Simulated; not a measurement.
# Ca3Sn2N: from a guess to a relaxed structure, part 3 of 3

Aim: relax a trial structure of Ca3Sn2N and see where it ends.

DFT PBE, scalar-relativistic, plane waves, PAW. Earlier steps stand in the parts before.

### Step 4. Relaxation on the finer mesh

The end of the coarse run is made exact in the group found at a tolerance of 0.06 Å and reduced to its primitive cell.

input.yaml reads:

```yaml
crystal:
  lattice:
    - [6.8471283904, 0.0, 0.0]
    - [-3.4235641952, 5.9297871291, 0.0]
    - [0.0, 0.0, 4.8912298792]
  atoms:
    - { symbol: Ca, position: [0.5, 0.0, 0.5] }
    - { symbol: Ca, position: [0.5, 0.5, 0.5] }
    - { symbol: Ca, position: [0.0, 0.5, 0.5] }
    - { symbol: Sn, position: [0.3333333333, 0.6666666667, 0.0] }
    - { symbol: Sn, position: [0.6666666667, 0.3333333333, 0.0] }
    - { symbol: "N", position: [0.0, 0.0, 0.0] }
basis:
  ecutwfc: 420
kpoints:
  mp_grid: { grid: [6, 6, 8] }
hamiltonian:
  xc: pbe
scf:
  occupations: { method: gaussian, width: 0.1 }
output:
  forces: true
  stress: true
  eigenvalues: true
relax:
  adjacent_minimum: "off"
  f_tol: 0.01
  max_steps: 80
  cell: { stress_tol: 0.05 }
```

Started as:

```bash
$ dft run input.yaml --threads 1 --pin off --max-ram 2560MiB --backend cpu --events-out ev --progress --plain --runs-dir out
```

The log of the run:

```text
Warning: RAYON_NUM_THREADS=1 ignored (pool sized by the plan → 1); use --threads N
Engine: dft, aarch64-unknown-linux-gnu
Pseudopotentials: kind: paw
Pseudopotential: Ca, paw, valence charge 10, recommended cutoff 420 eV (normal), Ca.paw
Pseudopotential: Sn, paw, valence charge 14, recommended cutoff 420 eV (normal), Sn.paw
Pseudopotential: N, paw, valence charge 5, recommended cutoff 420 eV (normal), N.paw
Functional definition: PBE
  parameter kappa = 0.804
  parameter beta = 0.06672455060314922
  exchange = pbe_x(kappa = kappa, mu = beta*pi^2/3)
  correlation = pbe_c(beta = beta)
Crystal: 6 atoms, lattice volume = 198.594 Å³
Basis set: ecut = 420 eV, 3881 PW (Γ), exchange–correlation on 96×96×72 points (8 copies of the dense FFT grid, shifted against one another)
Bands: 38, of which v1, the nominal top of the filled ones, is band 32 counted from 1 (31 counted from 0)
Symmetry: 24 space group operations
Space group: P6/mmm (ITA 191), of the structure as read, at distance tolerance 5.8e-5 Å
k-points: 35 of 288
Non-local potential: Ca, projectors of the file, l = 0: 3, l = 1: 2, l = 2: 2
Non-local potential: Sn, projectors of the file, l = 0: 2, l = 1: 2, l = 2: 2, l = 3: 2
Non-local potential: N, projectors of the file, l = 0: 2, l = 1: 2, l = 2: 1
PAW form: soft (Blöchl's): semilocal exchange-correlation on the pseudo side does not see the compensation charge
PAW one-centre angular grid: Ca, 110 points (default); XC on 64 Gauss nodes
PAW one-centre angular grid: Sn, 590 points (default); XC on 64 Gauss nodes
PAW one-centre angular grid: N, 110 points (default); XC on 64 Gauss nodes
Initial density: superposition of atomic densities (neutral atoms: chi_scale 0, normalization atom), corrected by the library's trained network
Initial wavefunctions: pseudopotential atomic-orbital guess
Functional: x = pbe(κ = 0.804, μ = 0.2195149727645171), c = pbe(β = 0.06672455060314922)
SCF iter   1: F=—  HF=-17878.382556 eV  |F-HF|=—  |Δ(HF+E_count)|=         —  Δρ=7.93e-3  dr2=2.64e-1  ethr=1.77e-3  ⟨swp⟩=11.1  Hψ=6834  notcnv=0
preconditioner: auto → LDOS  [metal: Δε(μ)=0.020 eV  Ē_g=4.677 eV  σ=0.100 eV  W_gap=0.11  n_scr=44 (ndim 8)  ℏωp=11.5 eV  f_vac=0.045  D(μ)=4.58/eV (n_scr^D=26)  β→1.0]
SCF iter   2: F=—  HF=-17878.381625 eV  |F-HF|=—  |Δ(HF+E_count)|=   9.32e-4  Δρ=1.08e-2  dr2=4.20e-1  ethr=4.19e-4  ⟨swp⟩=2.0  Hψ=1927  notcnv=0  defer=28
SCF iter   3: F=—  HF=-17878.366820 eV  |F-HF|=—  |Δ(HF+E_count)|=   1.48e-2  Δρ=9.74e-4  dr2=5.26e-3  ethr=4.19e-4  ⟨swp⟩=1.9  Hψ=1328  notcnv=0  defer=28
SCF iter   4: F=—  HF=-17878.366691 eV  |F-HF|=—  |Δ(HF+E_count)|=   1.28e-4  Δρ=7.49e-4  dr2=1.30e-3  ethr=8.34e-6  ⟨swp⟩=2.0  Hψ=1651  notcnv=0  defer=27
SCF iter   5: F=—  HF=-17878.366644 eV  |F-HF|=—  |Δ(HF+E_count)|=   4.72e-5  Δρ=2.08e-4  dr2=1.52e-4  ethr=2.06e-6  ⟨swp⟩=1.8  Hψ=1328  notcnv=0  defer=26
SCF iter   6: F=—  HF=-17878.366633 eV  |F-HF|=—  |Δ(HF+E_count)|=   1.13e-5  Δρ=3.53e-5  dr2=4.91e-6  ethr=2.42e-7  ⟨swp⟩=1.0  Hψ=1293  notcnv=0  defer=26
SCF iter   7: F=—  HF=-17878.366585 eV  |F-HF|=—  |Δ(HF+E_count)|=   4.76e-5  Δρ=4.42e-6  dr2=3.25e-8  ethr=1.59e-10  ⟨swp⟩=10.0  Hψ=6534  notcnv=0
SCF iter   8: F=-17878.366585 eV  HF=-17878.366585 eV  |F-HF|=1.43e-8  |Δ(HF+E_count)|=   6.85e-9  Δρ=2.77e-6  dr2=1.69e-8  ethr=5.16e-11  ⟨swp⟩=2.9  Hψ=4638  notcnv=0
SCF 1 converged in 8 iterations: F = -17878.366585 eV  dr2 = 1.69e-8
relax step   1: F+E_penalty+E_count = -17878.36658532 eV  Δ(F+E_penalty+E_count) = +0.000e0 eV  max|allowed force component| = 4.626e-17 eV/Å  Δτ_max = 0.0000 Å  P = +0.090 GPa  Ω = 198.594 Å³  (8 SCF iters, dr2 threshold 1.00e-7 eV, accepted)
Crystal: 6 atoms, lattice volume = 199.036 Å³
Initial density: handed on by an earlier stage of this run
Initial wavefunctions: those handed on with the density
iter 1 solved again at ethr=2.93e-5 eV; its pass at ethr=3.10e-3 eV (dr2=1.85e-2 eV) is discarded
SCF iter   1: F=—  HF=-17878.368011 eV  |F-HF|=—  |Δ(HF+E_count)|=         —  Δρ=1.91e-3  dr2=1.89e-2  ethr=2.93e-5  ⟨swp⟩=2.1  Hψ=6128  notcnv=0
preconditioner: auto → LDOS  [metal: Δε(μ)=0.050 eV  Ē_g=4.658 eV  σ=0.100 eV  W_gap=0.26  n_scr=44 (ndim 8)  ℏωp=11.5 eV  f_vac=0.032  D(μ)=5.42/eV (n_scr^D=32)  β→1.0]
SCF iter   2: F=—  HF=-17878.367389 eV  |F-HF|=—  |Δ(HF+E_count)|=   6.22e-4  Δρ=6.18e-4  dr2=1.70e-3  ethr=2.93e-5  ⟨swp⟩=1.3  Hψ=1339  notcnv=0
SCF iter   3: F=—  HF=-17878.367366 eV  |F-HF|=—  |Δ(HF+E_count)|=   2.32e-5  Δρ=5.21e-5  dr2=6.33e-6  ethr=2.69e-6  ⟨swp⟩=1.4  Hψ=1388  notcnv=0
SCF iter   4: F=—  HF=-17878.367329 eV  |F-HF|=—  |Δ(HF+E_count)|=   3.62e-5  Δρ=3.10e-5  dr2=1.20e-6  ethr=3.97e-10  ⟨swp⟩=8.5  Hψ=6417  notcnv=0
SCF iter   5: F=-17878.367329 eV  HF=-17878.367329 eV  |F-HF|=1.46e-7  |Δ(HF+E_count)|=   9.77e-8  Δρ=7.84e-6  dr2=1.98e-7  ethr=3.97e-10  ⟨swp⟩=5.0  Hψ=4156  notcnv=0
SCF 2 converged in 5 iterations: F = -17878.367329 eV  dr2 = 1.98e-7
relax step   2: F+E_penalty+E_count = -17878.36732922 eV  Δ(F+E_penalty+E_count) = -7.439e-4 eV  max|allowed force component| = 1.484e-16 eV/Å  Δτ_max = 0.0000 Å  P = -0.073 GPa  Ω = 199.036 Å³  energy of the carried Pulay correction = -1.900e-4 eV  (5 SCF iters, dr2 threshold 2.50e-7 eV, accepted)
Crystal: 6 atoms, lattice volume = 198.540 Å³
iter 1 solved again at ethr=4.34e-6 eV; its pass at ethr=3.10e-3 eV (dr2=2.73e-3 eV) is discarded
SCF iter   1: F=—  HF=-17878.367857 eV  |F-HF|=—  |Δ(HF+E_count)|=         —  Δρ=7.18e-4  dr2=2.73e-3  ethr=4.34e-6  ⟨swp⟩=2.5  Hψ=6789  notcnv=0
preconditioner: auto → LDOS  [metal: Δε(μ)=0.001 eV  Ē_g=4.664 eV  σ=0.100 eV  W_gap=0.01  n_scr=44 (ndim 8)  ℏωp=11.5 eV  f_vac=0.031  D(μ)=5.66/eV (n_scr^D=44)  β→1.0]
SCF iter   2: F=—  HF=-17878.367725 eV  |F-HF|=—  |Δ(HF+E_count)|=   1.33e-4  Δρ=2.85e-4  dr2=3.48e-4  ethr=4.33e-6  ⟨swp⟩=1.3  Hψ=1342  notcnv=0
SCF iter   3: F=—  HF=-17878.367722 eV  |F-HF|=—  |Δ(HF+E_count)|=   2.97e-6  Δρ=2.67e-5  dr2=2.52e-6  ethr=5.52e-7  ⟨swp⟩=1.6  Hψ=1371  notcnv=0
SCF iter   4: F=—  HF=-17878.367677 eV  |F-HF|=—  |Δ(HF+E_count)|=   4.43e-5  Δρ=2.41e-5  dr2=1.26e-6  ethr=4.01e-9  ⟨swp⟩=2.4  Hψ=2481  notcnv=0
SCF iter   5: F=—  HF=-17878.367677 eV  |F-HF|=—  |Δ(HF+E_count)|=   3.39e-7  Δρ=8.26e-6  dr2=2.29e-7  ethr=2.00e-9  ⟨swp⟩=2.0  Hψ=1987  notcnv=0
SCF iter   6: F=-17878.367677 eV  HF=-17878.367677 eV  |F-HF|=7.57e-9  |Δ(HF+E_count)|=   1.06e-8  Δρ=1.99e-6  dr2=1.18e-8  ethr=2.73e-11  ⟨swp⟩=4.2  Hψ=5295  notcnv=0
SCF 3 converged in 6 iterations: F = -17878.367677 eV  dr2 = 1.18e-8
relax step   3: F+E_penalty+E_count = -17878.36767704 eV  Δ(F+E_penalty+E_count) = -3.478e-4 eV  max|allowed force component| = 3.932e-17 eV/Å  Δτ_max = 0.0000 Å  P = -0.033 GPa  Ω = 198.540 Å³  energy of the carried Pulay correction = -4.188e-5 eV  (6 SCF iters, dr2 threshold 1.72e-8 eV, accepted)
Initial wavefunctions: pseudopotential atomic-orbital guess (no wavefunctions were taken with the density)
iter 1 solved again at ethr=1.01e-6 eV; its pass at ethr=3.10e-3 eV (dr2=6.38e-4 eV) is discarded
SCF iter   1: F=—  HF=-17878.367797 eV  |F-HF|=—  |Δ(HF+E_count)|=         —  Δρ=1.11e-5  dr2=9.13e-8  ethr=1.01e-6  ⟨swp⟩=3.1  Hψ=9987  notcnv=0
eigensolver tolerance schedule: the retry pair's looser diagonalisation over-reported the residual by 6984.36 of it (diagonalisation noise at an unbounded share of the residual, at the tolerance the schedule requests for it); recorded, not acted on — ethr = c·dr2/N_el stays at c = 1.0e-1
preconditioner: auto → LDOS  [metal: Δε(μ)=0.003 eV  Ē_g=4.664 eV  σ=0.100 eV  W_gap=0.02  n_scr=44 (ndim 8)  ℏωp=11.5 eV  f_vac=0.031  D(μ)=5.57/eV (n_scr^D=44)  β→1.0]
SCF iter   2: F=—  HF=-17878.367757 eV  |F-HF|=—  |Δ(HF+E_count)|=   4.08e-5  Δρ=5.34e-6  dr2=1.25e-7  ethr=1.45e-10  ⟨swp⟩=3.5  Hψ=3451  notcnv=0
SCF iter   3: F=—  HF=-17878.367757 eV  |F-HF|=—  |Δ(HF+E_count)|=   5.69e-9  Δρ=6.72e-7  dr2=1.69e-9  ethr=1.45e-10  ⟨swp⟩=1.0  Hψ=1330  notcnv=0
SCF iter   4: F=—  HF=-17878.367757 eV  |F-HF|=—  |Δ(HF+E_count)|=  7.28e-12  Δρ=3.20e-7  dr2=1.40e-10  ethr=2.68e-12  ⟨swp⟩=2.3  Hψ=2034  notcnv=0
SCF iter   5: F=-17878.367757 eV  HF=-17878.367757 eV  |F-HF|=2.18e-11  |Δ(HF+E_count)|=  5.09e-11  Δρ=1.23e-7  dr2=3.05e-11  ethr=1.00e-12  ⟨swp⟩=6.8  Hψ=4929  notcnv=0
SCF 4 converged in 5 iterations: F = -17878.367757 eV  dr2 = 3.05e-11
relax step   4: F+E_penalty+E_count = -17878.36775652 eV  Δ(F+E_penalty+E_count) = -7.948e-5 eV  max|allowed force component| = 7.247e-17 eV/Å  Δτ_max = 0.0000 Å  P = -0.033 GPa  Ω = 198.540 Å³  stress off target by 4.06e-2 GPa  SCF on the basis re-selected at this cell (its energy is not comparable with the rows above)  (5 SCF iters)
basis re-selected at this cell: Δ(F+E_penalty+E_count) = -7.948e-5 eV, ΔP = +0.000 GPa vs the last step (what re-selecting the basis moved, of the pressure what is left beyond the Pulay correction that the steps carried, after the strain that the cell walked since its last selection, with what the two solves' SCF thresholds leave and, on support functions, any second-order correction that the steps lacked; it is no measure of the basis error at this ecutwfc). This SCF's stress stands 4.06e-2 GPa from its target on what of the cell is left free (relax.cell.stress_tol is 5.00e-2 GPa) and its largest allowed force component is 7.25e-17 eV/Å (relax.f_tol is 1.00e-2 eV/Å): within both
SCF converged after 5 iterations
Free energy (F): -17878.367757 eV
Harris-Foulkes:  -17878.367757 eV  (|F-HF|=2.18e-11)
Internal energy: -17878.339891 eV  (E = F + TS)
E sigma→0 (E₀):  -17878.353824 eV
Entropy (-TS):   -0.027866 eV (-4.644 meV/atom)
Fermi energy:    5.521479 eV
--- Per-component energies (eV) ---
  E_band       = -798.441781
  E_kinetic    = 1324.633137
  E_local      = -5469.975879  (includes V_loc(G=0)·N_el)
  E_nonlocal   = 173.872851
  E_hartree    = 2434.556012
  E_xc         = -1231.108094
  E_vxc        = -774.159712  (∫ρ·V_xc dr)
  E_paw        = -10973.400493  (= ΣΔE_a)
  E_vpaw       = -921.924498  (= ΣTr[D̂ρ^β])
  E_aug_tail   = 0.000058  (compensation charges beyond the density's cutoff)
  E_ewald      = -4136.917483
  E_smearing   = -0.027866  (= −TS)
  E_closure    = -0.000000  (closes the sum)
  Σ components = -17878.367757   (vs F -17878.367757, Δ=0.00e0)
--- Forces (eV/Å), atoms counted from 1 ---
  atom   1  Ca     0.00000000     0.00000000     0.00000000
  atom   2  Ca     0.00000000    -0.00000000     0.00000000
  atom   3  Ca     0.00000000     0.00000000     0.00000000
  atom   4  Sn     0.00000000    -0.00000000    -0.00000000
  atom   5  Sn     0.00000000     0.00000000     0.00000000
  atom   6  N     -0.00000000    -0.00000000     0.00000000
  max |Σ_I F_I| component: 9.25e-18 eV/Å
--- Stress (GPa, compression-positive) ---
       -0.040623       0.000000       0.000000
       -0.000000      -0.040623      -0.000000
        0.000000      -0.000000      -0.016336
  P = ⅓ Tr σ = -0.0325 GPa (-0.325 kbar)
--- Band table (eV; the first three rows and the last of 35) ---
  k-point 0: bands = ["-36.1859", "-36.1461", "-36.1461", "-17.4336", "-17.3647", "-17.3647", "-17.2037", "-17.1482", "-17.1190", "-17.1190", "-17.0476", "-17.0476", "-15.5464", "-15.5464", "-15.5316", "-15.5316", "-15.4808", "-15.4808", "-15.4532", "-15.4532", "-15.4362", "-15.4031", "-5.8674", "-2.2878", "-0.5287", "3.4907", "3.4907", "3.9927", "4.5365", "4.5365", "4.8322", "5.1448", "5.7460", "6.1949", "6.9339", "6.9339", "6.9914", "6.9914"]
  k-point 1: bands = ["-36.1858", "-36.1461", "-36.1461", "-17.4308", "-17.3651", "-17.3651", "-17.2036", "-17.1512", "-17.1173", "-17.1173", "-17.0489", "-17.0489", "-15.5456", "-15.5456", "-15.5320", "-15.5320", "-15.4778", "-15.4778", "-15.4577", "-15.4577", "-15.4347", "-15.4057", "-5.8646", "-2.2067", "-0.5665", "3.6029", "3.6029", "3.9055", "4.0544", "4.5219", "4.5219", "5.3973", "6.1001", "6.4527", "6.8076", "6.8076", "6.9101", "6.9101"]
  k-point 2: bands = ["-36.1857", "-36.1460", "-36.1460", "-17.4240", "-17.3663", "-17.3663", "-17.2035", "-17.1584", "-17.1131", "-17.1131", "-17.0518", "-17.0518", "-15.5433", "-15.5433", "-15.5329", "-15.5329", "-15.4707", "-15.4707", "-15.4690", "-15.4690", "-15.4310", "-15.4121", "-5.8579", "-1.9880", "-0.6539", "2.8946", "3.9165", "3.9165", "4.1999", "4.4843", "4.4843", "5.1179", "6.5612", "6.5612", "6.7719", "6.8042", "6.8042", "6.8916"]
  k-point 34: bands = ["-36.1658", "-36.1658", "-36.1460", "-17.3371", "-17.3095", "-17.3095", "-17.2139", "-17.2139", "-17.1380", "-17.1380", "-17.1072", "-17.0892", "-15.5451", "-15.5374", "-15.5374", "-15.5275", "-15.4854", "-15.4745", "-15.4745", "-15.4615", "-15.4223", "-15.4223", "-5.8422", "-1.2499", "-1.2499", "2.9051", "2.9051", "3.9885", "4.5443", "4.5443", "4.7263", "6.0034", "6.0034", "6.7021", "7.0404", "7.0404", "7.1327", "7.4950"]
--- Relaxed structure (3 steps of the walk, 3 accepted, 1 SCFs on fresh bases) ---
  F+E_penalty+E_count = -17878.36775652 eV   max|allowed force component| = 7.247e-17 eV/Å   (the final SCF, on the basis selected at the relaxed cell)
  cell:  # Å, volume = 198.5403 Å³
    - [6.828783092592137, 0.0, -9.417793545053459e-35]
    - [-3.4143915462960686, 5.913899635118453, 2.666243650126788e-19]
    - [-6.72757841785645e-35, 2.1992712930237494e-19, 4.9162203639205115]
  atoms:
    - { symbol: Ca, position: [0.49999999999999994, 3.611118645726067e-35, 0.5] }
    - { symbol: Ca, position: [0.4999999999999999, 0.4999999999999999, 0.5] }
    - { symbol: Ca, position: [-2.776487265915652e-17, 0.4999999999999999, 0.5] }
    - { symbol: Sn, position: [0.33333333333333326, 0.6666666666666666, -1.5648180798146291e-34] }
    - { symbol: Sn, position: [0.6666666666666666, 0.33333333333333326, 1.6250033905767303e-34] }
    - { symbol: N, position: [3.2474307007246066e-35, 4.110611448278518e-35, 8.54495816555856e-39] }
```

Run time: 56 s. Hardware: 1 thread of Arm Neoverse V1, shared host; peak memory 0.54 GiB.

Step by step:

| step | E - E(step 1) (eV/cell) | largest force component (eV/Å) | pressure (GPa) | volume (Å³) |
| --- | --- | --- | --- | --- |
| 1 | 0.0000 | 0.0000 | 0.09 | 198.59 |
| 2 | -0.0007 | 0.0000 | -0.07 | 199.04 |
| 3 | -0.0011 | 0.0000 | -0.03 | 198.54 |
| 4 | -0.0012 | 0.0000 | -0.03 | 198.54 |

Step 1 is the start. Step 4 repeats the geometry before it on a plane-wave basis chosen anew for that cell, so its energy need not be comparable with the rows above.

|  | before | after | change |
| --- | --- | --- | --- |
| a (Å) | 6.847 | 6.829 | -0.3 % |
| b (Å) | 6.847 | 6.829 | -0.3 % |
| c (Å) | 4.891 | 4.916 | +0.5 % |
| volume (Å³/atom) | 33.10 | 33.09 | 0.0 % |
| shortest distance (Å) | 3.145 | 3.151 | +0.2 % |
| space group (0.01 Å) | P6/mmm | P6/mmm | same |

Forces and stress were held to the start's 24 operations: a distortion of lower symmetry was not tested.

### Step 5. Outcome

What follows sums up all 3 parts. Changes of volume or cell count from the first structure of part 1.

| quantity | value |
| --- | --- |
| symmetry at the end (tolerance 0.05 Å) | space group P6/mmm (No. 191) |
| conventional cell | a = 6.829 Å, b = 6.829 Å, c = 4.916 Å, α = 90.00°, β = 90.00°, γ = 120.00° |
| volume | 33.09 Å³/atom |
| energy over the elements (uncorrected; H, N, O, F and Cl as molecules), grey Sn | +0.78 eV/atom |
| gap on the mesh | none (metal) |

The space group P6/mmm (No. 191) is kept, and the volume per atom grows by 48.4 % from the first guess. The formation energy is positive, so the separate elements lie lower. No finished test with a distortion of lower symmetry is shown, so the end may be a saddle point. The final runs have no spin polarisation, so a magnetic state may lie lower.
